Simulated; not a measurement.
# interstitial H in Tl: two geometries relaxed

Aim: relax the geometries before and after the hop to the nearest equivalent void, and see whether they are two minima and how far apart in energy. The host cell (hcp) has 12 atoms; the extra atom is the last.

Program: an electronic-structure code. Level of theory: DFT PBE, plane waves, PAW, scalar-relativistic, no spin polarisation. These are calculated values, not measurements.

### Step 1. The structure to begin with

The cell holds 13 atoms (HTl12): a = 6.920 Å, b = 10.380 Å, c = 5.533 Å, α = 90.00°, β = 90.00°, γ = 120.00°.

Coordinates:

```cif
data_structure
_symmetry_space_group_name_H-M 'P 1'
_symmetry_Int_Tables_number 1
_cell_length_a 6.9200
_cell_length_b 10.3800
_cell_length_c 5.5325
_cell_angle_alpha 90.000
_cell_angle_beta 90.000
_cell_angle_gamma 120.000
_cell_volume 344.16
loop_
_atom_site_label
_atom_site_type_symbol
_atom_site_fract_x
_atom_site_fract_y
_atom_site_fract_z
_atom_site_occupancy
Tl1 Tl 0.00000 0.00000 0.00000 1
Tl2 Tl 0.16667 0.22222 0.50000 1
Tl3 Tl 0.00000 0.33333 0.00000 1
Tl4 Tl 0.16667 0.55556 0.50000 1
Tl5 Tl 0.00000 0.66667 0.00000 1
Tl6 Tl 0.16667 0.88889 0.50000 1
Tl7 Tl 0.50000 0.00000 0.00000 1
Tl8 Tl 0.66667 0.22222 0.50000 1
Tl9 Tl 0.50000 0.33333 0.00000 1
Tl10 Tl 0.66667 0.55556 0.50000 1
Tl11 Tl 0.50000 0.66667 0.00000 1
Tl12 Tl 0.66667 0.88889 0.50000 1
H1 H 0.49814 0.00286 0.37164 1
```

### Step 2. End point A

input.yaml reads:

```yaml
crystal:
  lattice:
    - [6.92, 0.0, 0.0]
    - [-5.19, 8.989344, 0.0]
    - [0.0, 0.0, 5.53254]
  atoms:
    - { symbol: Tl, position: [0.0, 0.0, 0.0] }
    - { symbol: Tl, position: [0.1666667, 0.2222222, 0.5] }
    - { symbol: Tl, position: [0.0, 0.3333333, 0.0] }
    - { symbol: Tl, position: [0.1666667, 0.5555556, 0.5] }
    - { symbol: Tl, position: [0.0, 0.6666667, 0.0] }
    - { symbol: Tl, position: [0.1666667, 0.8888889, 0.5] }
    - { symbol: Tl, position: [0.5, 0.0, 0.0] }
    - { symbol: Tl, position: [0.6666667, 0.2222222, 0.5] }
    - { symbol: Tl, position: [0.5, 0.3333333, 0.0] }
    - { symbol: Tl, position: [0.6666667, 0.5555556, 0.5] }
    - { symbol: Tl, position: [0.5, 0.6666667, 0.0] }
    - { symbol: Tl, position: [0.6666667, 0.8888889, 0.5] }
    - { symbol: H, position: [0.4981424, 0.0028584, 0.3716441] }
basis:
  ecutwfc: 420.0
kpoints:
  mp_grid: { grid: [3, 2, 3] }
hamiltonian:
  xc: pbe
scf:
  occupations: { method: gaussian, width: 0.05 }
  lower_state_search: "off"
relax:
  f_tol: 0.03
  max_steps: 60
  adjacent_minimum: "off"
output:
  write_density: true
  write_potential: true
  elf: true
  volumetric_format: npy
```

The run is started by

```bash
$ dft run input.yaml --threads 4 --pin off --max-ram 10240MiB --backend cpu --events-out ev --progress --plain --runs-dir out
```

Log, shortened:

```text
Warning: RAYON_NUM_THREADS=4 ignored (pool sized by the plan → 4); use --threads N
[...]
Pseudopotentials: kind: paw
Pseudopotential: Tl, paw, valence charge 13, recommended cutoff 420 eV (normal), Tl.paw
Pseudopotential: H, paw, valence charge 1, recommended cutoff 420 eV (normal), H.paw
Functional definition: PBE
[...]
Crystal: 13 atoms, lattice volume = 344.159 Å³
Basis set: ecut = 420 eV, 6729 PW (Γ), exchange–correlation on 96×144×80 points (8 copies of the dense FFT grid, shifted against one another)
Bands: 95, of which v1, the nominal top of the filled ones, is band 79 counted from 1 (78 counted from 0)
Symmetry: 1 space group operations
Space group: P1 (ITA 1), of the structure as read, at distance tolerance 7.0e-5 Å
k-points: 10 of 18 (time reversal used)
[...]
SCF iter   1: F=—  HF=-137344.124941 eV  |F-HF|=—  |Δ(HF+E_count)|=         —  Δρ=1.64e-3  dr2=1.83e-2  ethr=1.77e-3  ⟨swp⟩=6.1  Hψ=3257  notcnv=0  defer=2
[...]
relax step   1: F+E_penalty+E_count = -137344.12957146 eV  Δ(F+E_penalty+E_count) = +0.000e0 eV  max|allowed force component| = 8.588e-1 eV/Å  Δτ_max = 0.0000 Å  (6 SCF iters, dr2 threshold 2.25e-5 eV, accepted)
[...]
relax step   3: F+E_penalty+E_count = -137344.35564183 eV  Δ(F+E_penalty+E_count) = -4.621e-2 eV  max|allowed force component| = 1.322e-1 eV/Å  Δτ_max = 0.0743 Å  (4 SCF iters, dr2 threshold 1.17e-5 eV, accepted)
[...]
relax step   5: F+E_penalty+E_count = -137344.38563286 eV  Δ(F+E_penalty+E_count) = -1.170e-2 eV  max|allowed force component| = 7.052e-2 eV/Å  Δτ_max = 0.0442 Å  (4 SCF iters, dr2 threshold 2.52e-6 eV, accepted)
[...]
relax step   7: F+E_penalty+E_count = -137344.41079751 eV  Δ(F+E_penalty+E_count) = -7.679e-3 eV  max|allowed force component| = 7.329e-2 eV/Å  Δτ_max = 0.1223 Å  (6 SCF iters, accepted)
[...]
relax step   9: F+E_penalty+E_count = -137344.42048116 eV  Δ(F+E_penalty+E_count) = -8.918e-4 eV  max|allowed force component| = 8.690e-2 eV/Å  Δτ_max = 0.0982 Å  (6 SCF iters, accepted)
[...]
relax step  10: F+E_penalty+E_count = -137344.42326409 eV  Δ(F+E_penalty+E_count) = -2.783e-3 eV  max|allowed force component| = 2.242e-2 eV/Å  Δτ_max = 0.0448 Å  (4 SCF iters, dr2 threshold 2.88e-6 eV, accepted)
relax step  11: F+E_penalty+E_count = -137344.42326503 eV  Δ(F+E_penalty+E_count) = -9.375e-7 eV  max|allowed force component| = 2.240e-2 eV/Å  Δτ_max = 0.0000 Å  (3 SCF iters, accepted)
```

### Step 3. The output, continued: end point A relaxed

Output, continued, shortened:

```text
[...]
relax step  12: F+E_penalty+E_count = -137344.42396382 eV  Δ(F+E_penalty+E_count) = -6.988e-4 eV  max|allowed force component| = 1.395e-2 eV/Å  Δτ_max = 0.0213 Å  (5 SCF iters, accepted)
NSCF: frozen V_eff on 10 k-points
[...]
SCF converged after 5 iterations
Free energy (F): -137344.423964 eV
[...]
E sigma→0 (E₀):  -137344.421070 eV
Entropy (-TS):   -0.005787 eV (-0.445 meV/atom)
Fermi energy:    10.351313 eV
[...]
--- Forces (eV/Å), atoms counted from 1 ---
  atom   1  Tl    -0.00219945    -0.00011359    -0.00405296
  atom   2  Tl    -0.00226700     0.00728480     0.00039143
  atom   3  Tl    -0.00007757     0.00038321    -0.00137621
  atom   4  Tl    -0.00198109     0.00296882    -0.00066812
  atom   5  Tl    -0.00061298     0.00231725    -0.00058207
  atom   6  Tl     0.01394723    -0.00477064     0.00357698
  atom   7  Tl     0.00313435     0.00076354    -0.00334049
[...]
    - { symbol: Tl, position: [0.017561526738750083, 0.3420808177216517, -0.009909684507670498] }
    - { symbol: Tl, position: [0.185079416759312, 0.5622503427892179, 0.4902083467556924] }
    - { symbol: Tl, position: [0.01950078581120679, 0.6696763668611513, -0.009938469127551251] }
    - { symbol: Tl, position: [0.11307703522719703, 0.8621751046128744, 0.4899060941654301] }
    - { symbol: Tl, position: [0.48172641626518736, 0.0006792361069523963, -0.009811196502692047] }
    - { symbol: Tl, position: [0.7172691227805181, 0.2458287491756335, 0.48977062502466856] }
    - { symbol: Tl, position: [0.5035061785598718, 0.3249818794922513, -0.009900413125010209] }
    - { symbol: Tl, position: [0.6496702584402646, 0.5409669263049075, 0.49008631027582195] }
    - { symbol: Tl, position: [0.52673918160829, 0.667548103142246, -0.009852479998819956] }
    - { symbol: Tl, position: [0.6575924172835381, 0.8883660165052468, 0.4900432002669259] }
    - { symbol: H, position: [0.45947089782691214, 0.01696151466825062, 0.4903616926819417] }
```

Run time: 46 s. Hardware: 4 threads of AMD EPYC 9R14 (Zen 4), shared host; peak memory 1.2 GiB.

Relaxation path:

| step | energy from step 1 (eV/cell) | largest force component (eV/Å) |
| --- | --- | --- |
| 1 | 0.0000 | 0.8588 |
| 2 | -0.1799 | 0.4334 |
| 3 | -0.2261 | 0.1322 |
| 4 | -0.2444 | 0.1646 |
| 5 | -0.2561 | 0.0705 |
| 6 | -0.2735 | 0.0696 |
| 7 | -0.2812 | 0.0733 |
| 8 | -0.2900 | 0.0453 |
| 9 | -0.2909 | 0.0869 |
| 10 | -0.2937 | 0.0224 |
| 11 | -0.2937 | 0.0224 |
| 12 | -0.2944 | 0.0139 |

Step 1 is the start. Step 11 solves the same geometry again.

Largest move: H13, 0.75 Å.

### Step 4. End point B

The second end starts from a geometry with the move made by hand.

input.yaml reads:

```yaml
crystal:
  lattice:
    - [6.92, 0.0, 0.0]
    - [-5.19, 8.989344, 0.0]
    - [0.0, 0.0, 5.53254]
  atoms:
    - { symbol: Tl, position: [0.0, 0.0, 0.0] }
    - { symbol: Tl, position: [0.16666666, 0.22222221, 0.5] }
    - { symbol: Tl, position: [-1.0e-08, 0.33333332, 0.0] }
    - { symbol: Tl, position: [0.16666665, 0.55555554, 0.5] }
    - { symbol: Tl, position: [-2.0e-08, 0.66666664, 0.0] }
    - { symbol: Tl, position: [0.16666664, 0.88888886, 0.5] }
    - { symbol: Tl, position: [0.5, 0.0, 0.0] }
    - { symbol: Tl, position: [0.66666666, 0.22222221, 0.5] }
    - { symbol: Tl, position: [0.49999999, 0.33333332, 0.0] }
    - { symbol: Tl, position: [0.66666665, 0.55555554, 0.5] }
    - { symbol: Tl, position: [0.49999998, 0.66666664, 0.0] }
    - { symbol: Tl, position: [0.66666664, 0.88888886, 0.5] }
    - { symbol: H, position: [0.49167561, -0.00619935, 0.6272476] }
basis:
  ecutwfc: 420.0
kpoints:
  mp_grid: { grid: [3, 2, 3] }
hamiltonian:
  xc: pbe
scf:
  occupations: { method: gaussian, width: 0.05 }
  lower_state_search: "off"
relax:
  f_tol: 0.03
  max_steps: 60
  adjacent_minimum: "off"
```

The run is started by

```bash
$ dft run input.yaml --threads 4 --pin off --max-ram 10240MiB --backend cpu --events-out ev --progress --plain --runs-dir out
```

Log, shortened:

```text
Warning: RAYON_NUM_THREADS=4 ignored (pool sized by the plan → 4); use --threads N
[...]
[... 4 set-up lines as earlier in the session ...]
[...]
Crystal: 13 atoms, lattice volume = 344.159 Å³
Basis set: ecut = 420 eV, 6729 PW (Γ), exchange–correlation on 96×144×80 points (8 copies of the dense FFT grid, shifted against one another)
Bands: 95, of which v1, the nominal top of the filled ones, is band 79 counted from 1 (78 counted from 0)
[... 2 set-up lines as earlier in the session ...]
k-points: 10 of 18 (time reversal used)
[...]
SCF iter   1: F=—  HF=-137344.125985 eV  |F-HF|=—  |Δ(HF+E_count)|=         —  Δρ=1.62e-3  dr2=1.75e-2  ethr=1.77e-3  ⟨swp⟩=6.1  Hψ=3267  notcnv=0  defer=3
[...]
relax step   1: F+E_penalty+E_count = -137344.13044264 eV  Δ(F+E_penalty+E_count) = +0.000e0 eV  max|allowed force component| = 7.927e-1 eV/Å  Δτ_max = 0.0000 Å  (6 SCF iters, dr2 threshold 2.25e-5 eV, accepted)
[...]
relax step   6: F+E_penalty+E_count = -137344.40190528 eV  Δ(F+E_penalty+E_count) = -1.738e-2 eV  max|allowed force component| = 5.256e-2 eV/Å  Δτ_max = 0.2000 Å  (5 SCF iters, dr2 threshold 1.42e-6 eV, accepted)
[...]
relax step   7: F+E_penalty+E_count = -137344.40928209 eV  Δ(F+E_penalty+E_count) = -7.377e-3 eV  max|allowed force component| = 7.446e-2 eV/Å  Δτ_max = 0.1488 Å  (6 SCF iters, accepted)
[...]
SCF iter   3: F=—  HF=-137344.413363 eV  |F-HF|=—  |Δ(HF+E_count)|=   2.95e-3  Δρ=2.57e-4  dr2=3.92e-4  ethr=8.60e-6  ⟨swp⟩=2.8  Hψ=1670  notcnv=0  defer=100
```

### Step 5. The log goes on: end point B relaxed

The log, continued:

```text
SCF iter   4: F=—  HF=-137344.413507 eV  |F-HF|=—  |Δ(HF+E_count)|=   1.44e-4  Δρ=6.29e-5  dr2=4.67e-5  ethr=2.50e-7  ⟨swp⟩=2.0  Hψ=1038  notcnv=0  defer=100
SCF iter   5: F=—  HF=-137344.413502 eV  |F-HF|=—  |Δ(HF+E_count)|=   5.16e-6  Δρ=2.41e-5  dr2=6.09e-6  ethr=2.97e-8  ⟨swp⟩=3.0  Hψ=1657  notcnv=0  defer=100
SCF iter   6: F=-137344.413501 eV  HF=-137344.413502 eV  |F-HF|=3.95e-7  |Δ(HF+E_count)|=   2.27e-7  Δρ=8.49e-6  dr2=7.63e-7  ethr=2.21e-9  ⟨swp⟩=3.1  Hψ=2565  notcnv=0
SCF 8 converged in 6 iterations: F = -137344.413501 eV  dr2 = 7.63e-7
relax step   8: F+E_penalty+E_count = -137344.41350135 eV  Δ(F+E_penalty+E_count) = -4.219e-3 eV  max|allowed force component| = 4.816e-2 eV/Å  Δτ_max = 0.2000 Å  (6 SCF iters, dr2 threshold 3.48e-6 eV, accepted)
SCF iter   1: F=—  HF=-137344.415115 eV  |F-HF|=—  |Δ(HF+E_count)|=         —  Δρ=3.07e-3  dr2=2.87e-2  ethr=1.45e-4  ⟨swp⟩=5.4  Hψ=2692  notcnv=0  defer=98
preconditioner: auto → Resta (q_TF=auto, 2.394 Å⁻¹)  ε∞=5.0  [insulator: Δε(μ)=0.090 eV  Ē_g=12.524 eV  σ=0.050 eV  W_gap=0.69  n_scr=82 (ndim 8)  ℏωp=25.1 eV  f_vac=0.000  D(μ)=4.85/eV (n_scr^D=26)  ε∞_Penn≈5.0]
SCF iter   2: F=—  HF=-137344.409926 eV  |F-HF|=—  |Δ(HF+E_count)|=   5.19e-3  Δρ=1.73e-3  dr2=9.22e-3  ethr=1.83e-5  ⟨swp⟩=1.7  Hψ=1108  notcnv=0  defer=96
SCF iter   3: F=—  HF=-137344.407928 eV  |F-HF|=—  |Δ(HF+E_count)|=   2.00e-3  Δρ=1.86e-4  dr2=2.01e-4  ethr=5.87e-6  ⟨swp⟩=2.2  Hψ=1216  notcnv=0  defer=96
SCF iter   4: F=—  HF=-137344.408088 eV  |F-HF|=—  |Δ(HF+E_count)|=   1.60e-4  Δρ=6.47e-5  dr2=3.06e-5  ethr=1.28e-7  ⟨swp⟩=2.3  Hψ=1640  notcnv=0  defer=96
SCF iter   5: F=—  HF=-137344.408089 eV  |F-HF|=—  |Δ(HF+E_count)|=   1.16e-6  Δρ=2.00e-5  dr2=1.34e-6  ethr=1.95e-8  ⟨swp⟩=2.8  Hψ=1535  notcnv=0  defer=96
SCF iter   6: F=-137344.408090 eV  HF=-137344.408090 eV  |F-HF|=2.35e-8  |Δ(HF+E_count)|=   6.48e-7  Δρ=4.28e-6  dr2=1.04e-7  ethr=6.18e-10  ⟨swp⟩=3.2  Hψ=2564  notcnv=0
SCF 9 converged in 6 iterations: F = -137344.408090 eV  dr2 = 1.04e-7
relax step   9: F+E_penalty+E_count = -137344.40808963 eV  Δ(F+E_penalty+E_count) = +5.412e-3 eV  max|allowed force component| = 1.578e-1 eV/Å  Δτ_max = 0.2000 Å  (6 SCF iters, dr2 threshold 9.70e-7 eV, rejected (line search))
SCF iter   1: F=—  HF=-137344.424091 eV  |F-HF|=—  |Δ(HF+E_count)|=         —  Δρ=2.29e-3  dr2=1.58e-2  ethr=9.15e-5  ⟨swp⟩=4.3  Hψ=2455  notcnv=0  defer=98
preconditioner: auto → Resta (q_TF=auto, 2.394 Å⁻¹)  ε∞=5.0  [insulator: Δε(μ)=0.095 eV  Ē_g=12.527 eV  σ=0.050 eV  W_gap=0.71  n_scr=82 (ndim 8)  ℏωp=25.1 eV  f_vac=0.000  D(μ)=4.72/eV (n_scr^D=26)  ε∞_Penn≈5.0]
SCF iter   2: F=—  HF=-137344.421586 eV  |F-HF|=—  |Δ(HF+E_count)|=   2.50e-3  Δρ=1.32e-3  dr2=5.57e-3  ethr=1.00e-5  ⟨swp⟩=1.8  Hψ=1108  notcnv=0  defer=98
SCF iter   3: F=—  HF=-137344.420383 eV  |F-HF|=—  |Δ(HF+E_count)|=   1.20e-3  Δρ=1.22e-4  dr2=9.94e-5  ethr=3.55e-6  ⟨swp⟩=2.0  Hψ=1095  notcnv=0  defer=98
SCF iter   4: F=—  HF=-137344.420528 eV  |F-HF|=—  |Δ(HF+E_count)|=   1.45e-4  Δρ=5.33e-5  dr2=1.11e-5  ethr=6.33e-8  ⟨swp⟩=2.2  Hψ=1573  notcnv=0  defer=98
SCF iter   5: F=—  HF=-137344.420532 eV  |F-HF|=—  |Δ(HF+E_count)|=   3.55e-6  Δρ=1.46e-5  dr2=1.18e-6  ethr=7.05e-9  ⟨swp⟩=2.8  Hψ=1638  notcnv=0  defer=98
SCF iter   6: F=-137344.420532 eV  HF=-137344.420532 eV  |F-HF|=4.28e-9  |Δ(HF+E_count)|=   2.98e-7  Δρ=3.77e-6  dr2=7.83e-8  ethr=6.37e-11  ⟨swp⟩=2.0  Hψ=3448  notcnv=0
SCF 10 converged in 6 iterations: F = -137344.420532 eV  dr2 = 7.83e-8
relax step  10: F+E_penalty+E_count = -137344.42053199 eV  Δ(F+E_penalty+E_count) = -7.031e-3 eV  max|allowed force component| = 1.050e-1 eV/Å  Δτ_max = 0.0913 Å  (6 SCF iters, accepted)
SCF iter   1: F=—  HF=-137344.420479 eV  |F-HF|=—  |Δ(HF+E_count)|=         —  Δρ=1.15e-3  dr2=3.87e-3  ethr=2.26e-5  ⟨swp⟩=4.0  Hψ=2435  notcnv=0  defer=100
preconditioner: auto → Resta (q_TF=auto, 2.394 Å⁻¹)  ε∞=5.0  [insulator: Δε(μ)=0.113 eV  Ē_g=12.529 eV  σ=0.050 eV  W_gap=0.74  n_scr=82 (ndim 8)  ℏωp=25.1 eV  f_vac=0.000  D(μ)=4.29/eV (n_scr^D=20)  ε∞_Penn≈5.0]
SCF iter   2: F=—  HF=-137344.419908 eV  |F-HF|=—  |Δ(HF+E_count)|=   5.71e-4  Δρ=6.51e-4  dr2=1.25e-3  ethr=2.46e-6  ⟨swp⟩=1.7  Hψ=1107  notcnv=0  defer=100
SCF iter   3: F=—  HF=-137344.419624 eV  |F-HF|=—  |Δ(HF+E_count)|=   2.84e-4  Δρ=6.13e-5  dr2=1.75e-5  ethr=7.97e-7  ⟨swp⟩=2.1  Hψ=1636  notcnv=0  defer=100
SCF iter   4: F=-137344.419625 eV  HF=-137344.419625 eV  |F-HF|=4.94e-7  |Δ(HF+E_count)|=   9.14e-7  Δρ=2.02e-5  dr2=2.14e-6  ethr=2.94e-9  ⟨swp⟩=4.0  Hψ=2699  notcnv=0
SCF 11 converged in 4 iterations: F = -137344.419625 eV  dr2 = 2.14e-6
relax step  11: F+E_penalty+E_count = -137344.41962475 eV  Δ(F+E_penalty+E_count) = +9.072e-4 eV  max|allowed force component| = 9.537e-2 eV/Å  Δτ_max = 0.0672 Å  (4 SCF iters, dr2 threshold 4.61e-6 eV, rejected (line search))
SCF iter   1: F=—  HF=-137344.423812 eV  |F-HF|=—  |Δ(HF+E_count)|=         —  Δρ=1.03e-3  dr2=3.30e-3  ethr=2.27e-5  ⟨swp⟩=4.0  Hψ=2325  notcnv=0  defer=100
preconditioner: auto → Resta (q_TF=auto, 2.394 Å⁻¹)  ε∞=5.0  [insulator: Δε(μ)=0.101 eV  Ē_g=12.527 eV  σ=0.050 eV  W_gap=0.72  n_scr=82 (ndim 8)  ℏωp=25.1 eV  f_vac=0.000  D(μ)=4.53/eV (n_scr^D=22)  ε∞_Penn≈5.0]
SCF iter   2: F=—  HF=-137344.423183 eV  |F-HF|=—  |Δ(HF+E_count)|=   6.29e-4  Δρ=5.84e-4  dr2=1.06e-3  ethr=2.10e-6  ⟨swp⟩=2.0  Hψ=1110  notcnv=0  defer=100
SCF iter   3: F=—  HF=-137344.422948 eV  |F-HF|=—  |Δ(HF+E_count)|=   2.35e-4  Δρ=5.87e-5  dr2=2.04e-5  ethr=6.72e-7  ⟨swp⟩=2.0  Hψ=1636  notcnv=0  defer=100
SCF iter   4: F=—  HF=-137344.423077 eV  |F-HF|=—  |Δ(HF+E_count)|=   1.29e-4  Δρ=2.17e-5  dr2=2.33e-6  ethr=1.30e-8  ⟨swp⟩=3.0  Hψ=1660  notcnv=0  defer=100
SCF iter   5: F=—  HF=-137344.423078 eV  |F-HF|=—  |Δ(HF+E_count)|=   4.04e-7  Δρ=6.33e-6  dr2=2.16e-7  ethr=1.49e-9  ⟨swp⟩=2.3  Hψ=1202  notcnv=0  defer=100
SCF iter   6: F=-137344.423078 eV  HF=-137344.423078 eV  |F-HF|=3.26e-9  |Δ(HF+E_count)|=   5.59e-8  Δρ=1.67e-6  dr2=1.44e-8  ethr=6.37e-11  ⟨swp⟩=4.0  Hψ=2605  notcnv=0
SCF 12 converged in 6 iterations: F = -137344.423078 eV  dr2 = 1.44e-8
relax step  12: F+E_penalty+E_count = -137344.42307783 eV  Δ(F+E_penalty+E_count) = -2.546e-3 eV  max|allowed force component| = 4.072e-2 eV/Å  Δτ_max = 0.0323 Å  (6 SCF iters, accepted)
SCF iter   1: F=—  HF=-137344.423651 eV  |F-HF|=—  |Δ(HF+E_count)|=         —  Δρ=5.85e-4  dr2=1.02e-3  ethr=7.98e-6  ⟨swp⟩=3.2  Hψ=2232  notcnv=0  defer=100
preconditioner: auto → Resta (q_TF=auto, 2.394 Å⁻¹)  ε∞=5.0  [insulator: Δε(μ)=0.108 eV  Ē_g=12.529 eV  σ=0.050 eV  W_gap=0.72  n_scr=82 (ndim 8)  ℏωp=25.1 eV  f_vac=0.000  D(μ)=4.32/eV (n_scr^D=20)  ε∞_Penn≈5.0]
SCF iter   2: F=—  HF=-137344.423481 eV  |F-HF|=—  |Δ(HF+E_count)|=   1.70e-4  Δρ=3.32e-4  dr2=3.29e-4  ethr=6.50e-7  ⟨swp⟩=1.0  Hψ=1100  notcnv=0  defer=100
SCF iter   3: F=—  HF=-137344.423415 eV  |F-HF|=—  |Δ(HF+E_count)|=   6.59e-5  Δρ=3.48e-5  dr2=1.13e-5  ethr=2.10e-7  ⟨swp⟩=2.0  Hψ=1096  notcnv=0  defer=100
SCF iter   4: F=—  HF=-137344.423553 eV  |F-HF|=—  |Δ(HF+E_count)|=   1.39e-4  Δρ=1.56e-5  dr2=9.42e-7  ethr=7.21e-9  ⟨swp⟩=2.9  Hψ=1592  notcnv=0  defer=100
SCF iter   5: F=-137344.423554 eV  HF=-137344.423554 eV  |F-HF|=5.30e-9  |Δ(HF+E_count)|=   1.95e-7  Δρ=3.77e-6  dr2=6.08e-8  ethr=6.37e-11  ⟨swp⟩=4.0  Hψ=3348  notcnv=0
SCF 13 converged in 5 iterations: F = -137344.423554 eV  dr2 = 6.08e-8
relax step  13: F+E_penalty+E_count = -137344.42355358 eV  Δ(F+E_penalty+E_count) = -4.758e-4 eV  max|allowed force component| = 2.064e-2 eV/Å  Δτ_max = 0.0351 Å  (5 SCF iters, accepted)
SCF converged after 5 iterations
Free energy (F): -137344.423554 eV
Harris-Foulkes:  -137344.423554 eV  (|F-HF|=5.30e-9)
Internal energy: -137344.418144 eV  (E = F + TS)
E sigma→0 (E₀):  -137344.420849 eV
Entropy (-TS):   -0.005409 eV (-0.416 meV/atom)
Fermi energy:    10.351154 eV
--- Per-component energies (eV) ---
  E_band       = 101.532835
  E_kinetic    = 4022.565973
  E_local      = -10506.483600  (includes V_loc(G=0)·N_el)
  E_nonlocal   = 3807.353514
  E_hartree    = 3886.626731
  E_xc         = -2780.932690
  E_vxc        = -1721.773692  (∫ρ·V_xc dr)
  E_paw        = -121970.323469  (= ΣΔE_a)
  E_vpaw       = -3273.381910  (= ΣTr[D̂ρ^β])
  E_aug_tail   = -0.000640  (compensation charges beyond the density's cutoff)
  E_ewald      = -13803.223963
  E_smearing   = -0.005409  (= −TS)
  E_closure    = 0.000000  (closes the sum)
  Σ components = -137344.423554   (vs F -137344.423554, Δ=0.00e0)
--- Forces (eV/Å), atoms counted from 1 ---
  atom   1  Tl     0.02064280    -0.00168610     0.00109857
  atom   2  Tl    -0.00363275     0.01608738     0.00450271
  atom   3  Tl     0.00618854    -0.00764715    -0.00041505
  atom   4  Tl    -0.00291705     0.01211372    -0.00020346
  atom   5  Tl     0.00269179    -0.00090680     0.00241091
  atom   6  Tl     0.01681757    -0.01923569    -0.00434695
  atom   7  Tl    -0.01013764     0.00371232    -0.00006780
  atom   8  Tl    -0.00013942     0.00551413     0.00082482
  atom   9  Tl    -0.00410796     0.00129276    -0.00034759
  atom  10  Tl     0.00025383    -0.00724901    -0.00002022
  atom  11  Tl    -0.01318122     0.00264063     0.00090674
  atom  12  Tl    -0.01129755    -0.00812025    -0.00324456
  atom  13  H     -0.00116125     0.00346610    -0.00112081
  max |Σ_I F_I| component: 2.27e-5 eV/Å
--- Relaxed structure (13 steps of the walk, 11 accepted, 0 SCFs on fresh bases) ---
  F+E_penalty+E_count = -137344.42355358 eV   max|allowed force component| = 2.064e-2 eV/Å
  atoms:
    - { symbol: Tl, position: [-0.016198725976276654, 0.009140931336074852, 0.009192091668035429] }
    - { symbol: Tl, position: [0.1803692205136023, 0.20487290848340464, 0.5086022818197188] }
    - { symbol: Tl, position: [0.016787196421578027, 0.34249814079564617, 0.00930523609406844] }
    - { symbol: Tl, position: [0.18464700417097862, 0.5612673895447664, 0.5093557212215417] }
    - { symbol: Tl, position: [0.019498532952269887, 0.6701060455083762, 0.009573380178829914] }
    - { symbol: Tl, position: [0.11297269269982912, 0.8622818947153568, 0.5100932092796963] }
    - { symbol: Tl, position: [0.481162218151221, -0.00017940310984057329, 0.010588709383409178] }
    - { symbol: Tl, position: [0.7166674821748301, 0.24443779907233007, 0.5094040272689602] }
    - { symbol: Tl, position: [0.502516964029759, 0.3240281341450469, 0.009094378510003838] }
    - { symbol: Tl, position: [0.6503677639323138, 0.5402546058233115, 0.5093463509446013] }
    - { symbol: Tl, position: [0.5262703471871674, 0.6659456973891984, 0.009338846153786546] }
    - { symbol: Tl, position: [0.6568881339592734, 0.8870880295015768, 0.5098971260947416] }
    - { symbol: H, position: [0.4597266197834542, 0.015391616794752457, 0.513456241382607] }
```

Run time: 47 s. Hardware: 4 threads of AMD EPYC 9R14 (Zen 4), shared host; peak memory 1 GiB.

The steps of the relaxation:

| step | energy from step 1 (eV/cell) | largest force component (eV/Å) |
| --- | --- | --- |
| 1 | 0.0000 | 0.7927 |
| 2 | -0.1821 | 0.4219 |
| 3 | -0.2239 | 0.1308 |
| 4 | -0.2447 | 0.1170 |
| 5 | -0.2541 | 0.0664 |
| 6 | -0.2715 | 0.0526 |
| 7 | -0.2788 | 0.0745 |
| 8 | -0.2831 | 0.0482 |
| 9x | -0.2776 | 0.1578 |
| 10 | -0.2901 | 0.1050 |
| 11x | -0.2892 | 0.0954 |
| 12 | -0.2926 | 0.0407 |
| 13 | -0.2931 | 0.0206 |

Step 1 is the start. 2 steps were tried and not accepted (marked x).

Largest move: H13, 0.74 Å.

### Step 6. What came out

```
                           quantity                     value
                              end A  10 moves, 0.294 eV lower
                              end B  10 moves, 0.293 eV lower
largest difference between the ends                    0.13 Å
            end B relative to end A                 +0.000 eV
```

**Reading.** Both starts fell into the same minimum (no atom differs by more than 0.13 Å), so from this start no second minimum was found and no band was run; another arrangement could still be one. Equivalent sites exist by translation; this start for end B simply lay in end A's basin. 
